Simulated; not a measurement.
# A free layer of Zr2NF2

The task here is to estimate one member of a computed series from the others.

Computed with an electronic-structure code (DFT PBE+D3(BJ), scalar-relativistic, plane waves, PAW, unless a step's input says otherwise).

## The structure to begin with

The structure is trigonal, space group P-3m1 (No. 164). The conventional cell has a = 3.273 Å, b = 3.273 Å, c = 34.000 Å, α = 90.00°, β = 90.00°, γ = 120.00°. Zr (site symmetry 3m) has 3 N at 2.22 Å and 3 F at 2.31 Å as nearest neighbours. Around N (site symmetry -3m) lie 6 Zr at 2.22 Å. Around F (site symmetry 3m) lie 3 Zr at 2.31 Å.

Coordinates:

```xyz
5
Lattice="3.2735 0.0000 0.0000 -1.6367 2.8349 0.0000 0.0000 0.0000 34.0000" Properties=species:S:1:pos:R:3 pbc="T T T"
Zr    0.0000    1.8899   18.1656
Zr    1.6367    0.9450   15.8344
N     0.0000    0.0000   17.0000
F     1.6367    0.9450   19.4978
F     0.0000    1.8899   14.5022
```

The sheet was relaxed beforehand at this level: -10376.1908 eV a cell, work function 3.58 eV.

Set-up of the first run:

Contents of input.yaml:

```yaml
crystal:
  lattice:
    - [3.3389193943, 0.0, 0.0]
    - [-1.6694596971, 2.8348911928, 0.0]
    - [0.0, 0.0, 34.0]
  atoms:
    - { symbol: Zr, position: [0.3333333333, 0.6666666667, 0.534280965] }
    - { symbol: Zr, position: [0.6666666667, 0.3333333333, 0.465719035] }
    - { symbol: "N", position: [0.0, 0.0, 0.5] }
    - { symbol: F, position: [0.6666666667, 0.3333333333, 0.5734640868] }
    - { symbol: F, position: [0.3333333333, 0.6666666667, 0.4265359132] }
  periodic: [true, true, false]
basis:
  ecutwfc: 420
kpoints:
  mp_grid: { grid: [12, 12, 1] }
  band_path:
    path:
      - [0, 0, 0]
      - [0.5, 0, 0]
      - [0.333333333333, 0.333333333333, 0]
      - [0, 0, 0]
    npoints: 8
hamiltonian:
  xc: pbe
  dispersion: d3bj
scf:
  occupations: { method: gaussian, width: 0.1 }
output:
  forces: true
  stress: true
  eigenvalues: true
relax:
  adjacent_minimum: "off"
  f_tol: 0.01
  max_steps: 40
```

Among the steps run: +2 % Strain along x, y held; -2 % Strain along x, y held; Strain along x, y held: +5 %.

One of the session's tables, all rows but one given; the rest of the session is left out.

It belongs to the step «The sheet under strain along x, y held». 

```
strain (%)  energy (meV/cell)  thickness (Å)
        -2               11.6          5.077
         0                0.0          4.996
        +2                  ?              ?
        +5               90.8          4.881
```

Estimate the missing values for strain (%) = +2.

Worked estimate for «energy (meV/cell)». A straight line through the neighbours (0, 0.0) and (5, 90.8) gives 0.0 + (90.8 − 0.0) × (2 − 0) / (5 − 0) = 36.3; a parabola fitted to 3 rows on both sides gives 15.8.

As computed: energy (meV/cell): 14.0; thickness (Å): 4.946. In «energy (meV/cell)» the line misses by +22.3 and the parabola by +1.8.

Caveats from the session: The final runs have no spin polarisation, so no magnetic state was tried and one may lie lower. Warnings in the runs' records: stress scf threshold loose, vacuum below fermi.

Wall-clock times with 5 atoms in the input, where recorded: PBE+D3(BJ) single point (4 runs), 30 to 36 s each; PBE+D3(BJ) cell relaxation, 58 s; PBE+D3(BJ) relaxation (3 runs), 91 s to 2 min each. They ran on one thread (processor not recorded). Each time covers all that its run computed. The program was a development build.
